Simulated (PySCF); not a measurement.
# Si2H4F2 (SMILES F[SiH](F)[SiH3]) at 5 levels

Aim: a comparison of 5 runs (HF/STO-3G, B3LYP/6-31G*, PBE0/def2-SVP, CAM-B3LYP/def2-TZVP, wB97X/def2-TZVP) of Si2H4F2. Input form: a Python script.

The calculation is run with PySCF 2.14.0.

### Step 1. The molecule

Si2H4F2: 8 atoms, total charge 0, spin state singlet. As SMILES, `F[SiH](F)[SiH3]`. The coordinates come from a PBE0-D4/def2-TZVP relaxation.

Bond lengths: F1–Si2 1.593 Å, Si2–F3 1.593 Å, Si2–Si4 2.342 Å, Si2–H5 1.482 Å, Si4–H6 1.486 Å, Si4–H7 1.486 Å, Si4–H8 1.485 Å. Some angles: F1–Si2–F3 107.0°, F1–Si2–Si4 109.5°, F3–Si2–Si4 109.5°, F1–Si2–H5 107.3°, F3–Si2–H5 107.3°, Si4–Si2–H5 115.9°, Si2–Si4–H6 109.0°, Si2–Si4–H7 109.1°, Si2–Si4–H8 110.0°, H6–Si4–H7 109.2°.

### Step 2. Energy and forces at HF/STO-3G (run 1)

File run.py:

```python
import pyscf.grad
from pyscf import gto, scf

system = gto.M(
    atom='''
F      1.836625    -1.977409     3.268281
Si     2.006511    -0.605657     0.593374
F      3.058900    -2.631444    -1.370051
Si    -2.031834     0.704490    -0.655546
H      3.932520     1.415027     0.815984
H     -3.014491     2.555477     1.214905
H     -1.857979     1.937536    -3.173417
H     -3.756209    -1.505734    -0.798787
''',
    unit='bohr',
    max_memory=1860,
    basis='sto-3g',
    charge=0,
    verbose=4,
)

hf = scf.RHF(system)
hf.conv_tol = 1e-10
hf.kernel()
if not hf.converged:
    hf = hf.newton().run(hf.mo_coeff, hf.mo_occ)

e_final = hf.e_tot
print('E(%s) = %.9f' % ('HF', e_final))
grad = hf.Gradients().kernel()
dip = hf.dip_moment()
pop, q = hf.mulliken_pop()
```

The run is started by

```
$ OMP_NUM_THREADS=1 python run.py
```

Output:

```text
PySCF version 2.14.0

[... 60 lines left out ...]
converged SCF energy = -769.650097437627
[... 12 lines left out ...]
Dipole moment(X, Y, Z, Debye): -0.60504,  1.22089, -0.33148
[... 2 lines left out ...]
pop of  0 F 2s            1.95637
pop of  0 F 2px           1.95050
pop of  0 F 2py           1.84926
pop of  0 F 2pz           1.58968
pop of  1 Si 1s           1.99964
pop of  1 Si 2s           1.98766
pop of  1 Si 3s           1.17083
pop of  1 Si 2px          1.96654
pop of  1 Si 2py          1.96551
pop of  1 Si 2pz          1.96483
pop of  1 Si 3px          0.84795
pop of  1 Si 3py          0.67839
pop of  1 Si 3pz          0.55892
pop of  2 F 1s            1.99914
pop of  2 F 2s            1.95637
pop of  2 F 2px           1.89402
pop of  2 F 2py           1.74000
pop of  2 F 2pz           1.75541
pop of  3 Si 1s           1.99963
pop of  3 Si 2s           1.98771
pop of  3 Si 3s           1.25588
pop of  3 Si 2px          1.96612
pop of  3 Si 2py          1.96490
pop of  3 Si 2pz          1.96488
pop of  3 Si 3px          0.84083
pop of  3 Si 3py          0.78704
pop of  3 Si 3pz          0.78481
pop of  4 H 1s            1.17564
pop of  5 H 1s            1.14891
pop of  6 H 1s            1.14891
pop of  7 H 1s            1.14460
 ** Mulliken atomic charges  **
charge of    0F =     -0.34495
charge of    1Si =      0.85973
charge of    2F =     -0.34494
charge of    3Si =      0.44822
charge of    4H =     -0.17564
charge of    5H =     -0.14891
charge of    6H =     -0.14891
charge of    7H =     -0.14460
```

Run time: 3.6 s. Hardware: 1 thread of Intel Xeon at 2.50GHz (Skylake/Cascade Lake), shared host; peak memory 0.12 GiB.

### Step 3. Energy and gradient at B3LYP/6-31G(d) (Cartesian functions) (run 2)

File job.py:

```python
import pyscf.grad
from pyscf import gto, dft

molecule = gto.M(
    atom='''
F      1.836625    -1.977409     3.268281
Si     2.006511    -0.605657     0.593374
F      3.058900    -2.631444    -1.370051
Si    -2.031834     0.704490    -0.655546
H      3.932520     1.415027     0.815984
H     -3.014491     2.555477     1.214905
H     -1.857979     1.937536    -3.173417
H     -3.756209    -1.505734    -0.798787
''',
    max_memory=1860,
    spin=0,
    basis='6-31g*',
    unit='bohr',
    cart=True,
    charge=0,
    verbose=4,
)

calc0 = dft.RKS(molecule, xc='b3lyp')
calc0.conv_tol = 1e-10
calc0.grids.level = 5
calc0.kernel()
if not calc0.converged:
    calc0 = calc0.newton().run(calc0.mo_coeff, calc0.mo_occ)

etot = calc0.e_tot
print(f'total energy: {etot:.8f} hartree')
grad = calc0.Gradients().kernel()
dip = calc0.dip_moment()
pop, q = calc0.mulliken_pop()
```

The run is started by

```
$ OMP_NUM_THREADS=1 python job.py
```

Output:

```text
PySCF version 2.14.0

[... 77 lines left out ...]
converged SCF energy = -781.187293573023
total energy: -781.18729357 hartree
[... 12 lines left out ...]
Dipole moment(X, Y, Z, Debye): -0.63136,  1.36708, -0.35892
[... 46 lines left out ...]
pop of  2  F 3dxz         0.00202
pop of  2  F 3dyy         0.02531
pop of  2  F 3dyz         0.00378
pop of  2  F 3dzz         0.02470
pop of  3 Si 1s           1.99871
pop of  3 Si 2s           1.99049
pop of  3 Si 3s           1.04141
pop of  3 Si 4s           0.32163
pop of  3 Si 2px          1.98767
pop of  3 Si 2py          1.98800
pop of  3 Si 2pz          1.98797
pop of  3 Si 3px          0.69157
pop of  3 Si 3py          0.67059
pop of  3 Si 3pz          0.66595
pop of  3 Si 4px          0.18214
pop of  3 Si 4py          0.14817
pop of  3 Si 4pz          0.15195
pop of  3 Si 3dxx         0.00512
pop of  3 Si 3dxy         0.03160
pop of  3 Si 3dxz         0.00967
pop of  3 Si 3dyy         0.00869
pop of  3 Si 3dyz         0.03589
pop of  3 Si 3dzz         0.01944
pop of  4  H 1s           0.51561
pop of  4  H 2s           0.59406
pop of  5  H 1s           0.50602
pop of  5  H 2s           0.54266
pop of  6  H 1s           0.50602
pop of  6  H 2s           0.54266
pop of  7  H 1s           0.50586
pop of  7  H 2s           0.53206
 ** Mulliken atomic charges  **
charge of    0F =     -0.36391
charge of    1Si =      0.90948
charge of    2F =     -0.36393
charge of    3Si =      0.06332
charge of    4H =     -0.10967
charge of    5H =     -0.04868
charge of    6H =     -0.04868
charge of    7H =     -0.03792
```

Run time: 50 s. Hardware: 1 thread of Intel Xeon at 2.50GHz (Skylake/Cascade Lake), shared host; peak memory 0.75 GiB.

Run 3 isn't shown in full; the table further down has it.

### Step 4. Energy and forces at CAM-B3LYP/def2-TZVP (run 4)

File run.py:

```python
# F[SiH](F)[SiH3]
import pyscf.grad
from pyscf import gto, dft

system = gto.Mole()
system.atom = [
    ('F', (0.971900, -1.046400, 1.729500)),
    ('Si', (1.061800, -0.320500, 0.314000)),
    ('F', (1.618700, -1.392500, -0.725000)),
    ('Si', (-1.075200, 0.372800, -0.346900)),
    ('H', (2.081000, 0.748800, 0.431800)),
    ('H', (-1.595200, 1.352300, 0.642900)),
    ('H', (-0.983200, 1.025300, -1.679300)),
    ('H', (-1.987700, -0.796800, -0.422700)),
]
system.verbose = 4
system.max_memory = 1860
system.basis = 'def2-tzvp'
system.build()

mf = dft.RKS(system)
mf.xc = 'cam-b3lyp'
mf.conv_tol = 1e-10
mf.grids.level = 5
mf.kernel()
if not mf.converged:
    mf = mf.newton().run(mf.mo_coeff, mf.mo_occ)

etot = mf.e_tot
print('E = %.10f Eh' % etot)
grad = mf.Gradients().kernel()
dip = mf.dip_moment()
pop, q = mf.mulliken_pop()
```

The run is started by

```
$ OMP_NUM_THREADS=1 python run.py
```

Output:

```text
PySCF version 2.14.0

[... 76 lines left out ...]
converged SCF energy = -781.278877267515
[... 13 lines left out ...]
Dipole moment(X, Y, Z, Debye): -0.77406,  1.47628, -0.41189
[... 130 lines left out ...]
pop of  3 Si 4f-3         0.00099
pop of  3 Si 4f-2         0.00147
pop of  3 Si 4f-1         0.00404
pop of  3 Si 4f+0         0.00122
pop of  3 Si 4f+1         0.00122
pop of  3 Si 4f+2         0.00136
pop of  3 Si 4f+3         0.00262
pop of  4 H 1s            0.25240
pop of  4 H 2s            0.51682
pop of  4 H 3s            0.28478
pop of  4 H 2px           0.00390
pop of  4 H 2py           0.00397
pop of  4 H 2pz           0.00049
pop of  5 H 1s            0.24613
pop of  5 H 2s            0.52284
pop of  5 H 3s            0.24940
pop of  5 H 2px           0.00185
pop of  5 H 2py           0.00353
pop of  5 H 2pz           0.00355
pop of  6 H 1s            0.24613
pop of  6 H 2s            0.52284
pop of  6 H 3s            0.24940
pop of  6 H 2px           0.00107
pop of  6 H 2py           0.00203
pop of  6 H 2pz           0.00583
pop of  7 H 1s            0.24569
pop of  7 H 2s            0.52344
pop of  7 H 3s            0.24213
pop of  7 H 2px           0.00344
pop of  7 H 2py           0.00471
pop of  7 H 2pz           0.00084
 ** Mulliken atomic charges  **
charge of    0F =     -0.30378
charge of    1Si =      0.68695
charge of    2F =     -0.30382
charge of    3Si =      0.05787
charge of    4H =     -0.06237
charge of    5H =     -0.02730
charge of    6H =     -0.02730
charge of    7H =     -0.02025
```

Run time: 5.7 min. Hardware: 1 thread of Intel Xeon at 2.50GHz (Skylake/Cascade Lake), shared host; peak memory 2 GiB.

### Step 5. Energy and gradient at wB97X/def2-TZVP (run 5)

File input.py:

```python
from pyscf import gto, dft

mol = gto.Mole()
mol.atom = '''
F        0.971900      -1.046400       1.729500
Si       1.061800      -0.320500       0.314000
F        1.618700      -1.392500      -0.725000
Si      -1.075200       0.372800      -0.346900
H        2.081000       0.748800       0.431800
H       -1.595200       1.352300       0.642900
H       -0.983200       1.025300      -1.679300
H       -1.987700      -0.796800      -0.422700
'''
mol.verbose = 4
mol.spin = 0
mol.basis = 'def2-tzvp'
mol.max_memory = 1860
mol.build()

ks = dft.RKS(mol, xc='wb97x')
ks.grids.level = 5
ks.conv_tol = 1e-10
ks.kernel()
if not ks.converged:
    ks = ks.newton().run(ks.mo_coeff, ks.mo_occ)

e_tot = ks.e_tot
print('E(%s) = %.9f' % ('WB97X', e_tot))
grad = ks.nuc_grad_method().kernel()
ks.analyze()
```

The run is started by

```
$ OMP_NUM_THREADS=1 python input.py
```

Output:

```text
PySCF version 2.14.0

[... 90 lines left out ...]
Total Energy =                        -781.257761262913846
[... 16 lines left out ...]
MO #10  energy= -3.74114082369116  occ= 2
[... 14 lines left out ...]
MO #25  energy= -0.401145463106481 occ= 2
[... 14 lines left out ...]
MO #40  energy= 0.328973627664514  occ= 0
[... 14 lines left out ...]
MO #55  energy= 0.731139676346113  occ= 0
[... 14 lines left out ...]
MO #70  energy= 1.09635084857408   occ= 0
[... 14 lines left out ...]
MO #85  energy= 1.48107346150863   occ= 0
[... 14 lines left out ...]
MO #100 energy= 2.13620681461813   occ= 0
[... 14 lines left out ...]
MO #115 energy= 2.74930137081597   occ= 0
[... 14 lines left out ...]
MO #130 energy= 6.31794112798985   occ= 0
[... 14 lines left out ...]
MO #145 energy= 7.1656273626538    occ= 0
[... 14 lines left out ...]
MO #160 energy= 56.9136866871245   occ= 0
[... 132 lines left out ...]
pop of  3 Si 4f-2         0.00049
pop of  3 Si 4f-1         0.00097
pop of  3 Si 4f+0         0.00047
pop of  3 Si 4f+1         0.00024
pop of  3 Si 4f+2         0.00023
pop of  3 Si 4f+3         0.00092
pop of  4 H 1s            1.11800
pop of  4 H 2s            0.00385
pop of  4 H 3s            0.00108
pop of  4 H 2px           0.00311
pop of  4 H 2py           0.00259
pop of  4 H 2pz           0.00028
pop of  5 H 1s            1.06732
pop of  5 H 2s            0.00283
pop of  5 H 3s            0.00049
pop of  5 H 2px           0.00059
pop of  5 H 2py           0.00181
pop of  5 H 2pz           0.00178
pop of  6 H 1s            1.06732
pop of  6 H 2s            0.00283
pop of  6 H 3s            0.00049
pop of  6 H 2px           0.00003
pop of  6 H 2py           0.00083
pop of  6 H 2pz           0.00332
pop of  7 H 1s            1.06192
pop of  7 H 2s            0.00315
pop of  7 H 3s            0.00039
pop of  7 H 2px           0.00161
pop of  7 H 2py           0.00244
pop of  7 H 2pz           0.00006
 ** Mulliken atomic charges  **
charge of    0F =     -0.50068
charge of    1Si =      1.14836
charge of    2F =     -0.50069
charge of    3Si =      0.20111
charge of    4H =     -0.12891
charge of    5H =     -0.07482
charge of    6H =     -0.07481
charge of    7H =     -0.06957
Dipole moment(X, Y, Z, Debye): -0.75936,  1.45184, -0.40457
```

Wall time 5.8 min (1 thread of Intel Xeon at 2.50GHz (Skylake/Cascade Lake), shared host); peak memory 2 GiB.

### Step 6. The series

```
run                               level  Cartesian functions  integration grid  energy (Eh)  dipole moment (D)  HOMO energy (eV)  LUMO energy (eV)  wall time
  1                           HF/STO-3G                   no                 –  -769.650097               1.40             -8.38             10.34      3.6 s
  2  B3LYP/6-31G* (Cartesian functions)                  yes                 5  -781.187294               1.55             -8.22             -0.16       50 s
  3                       PBE0/def2-SVP                   no                 5  -780.399203               1.61             -8.57             -0.12       56 s
  4                 CAM-B3LYP/def2-TZVP                   no                 5  -781.278877               1.72             -9.93              0.64    5.7 min
  5                     wB97X/def2-TZVP                   no                 5  -781.257761               1.69            -10.92              1.65    5.8 min
```

### Step 7. What came out

```
                       quantity          value
            run 5: total energy  -781.25776 Eh
           run 5: dipole moment         1.69 D
             run 5: HOMO energy      -10.92 eV
             run 5: LUMO energy        1.65 eV
           run 5: HOMO–LUMO gap       12.57 eV
run 5: largest force on an atom     0.193 eV/Å
```

The dipole moment (its size) runs from 1.40 D (HF/STO-3G) to 1.72 D (CAM-B3LYP/def2-TZVP). The two ends differ in method and basis. The HOMO–LUMO gap runs from 8.06 eV (B3LYP/6-31G*) to 18.72 eV (HF/STO-3G). Totals of different functionals can't be ranked against each other. In run 1 the basis is minimal, so the values are rough. All runs together took 13 min, the longest 5.8 min.
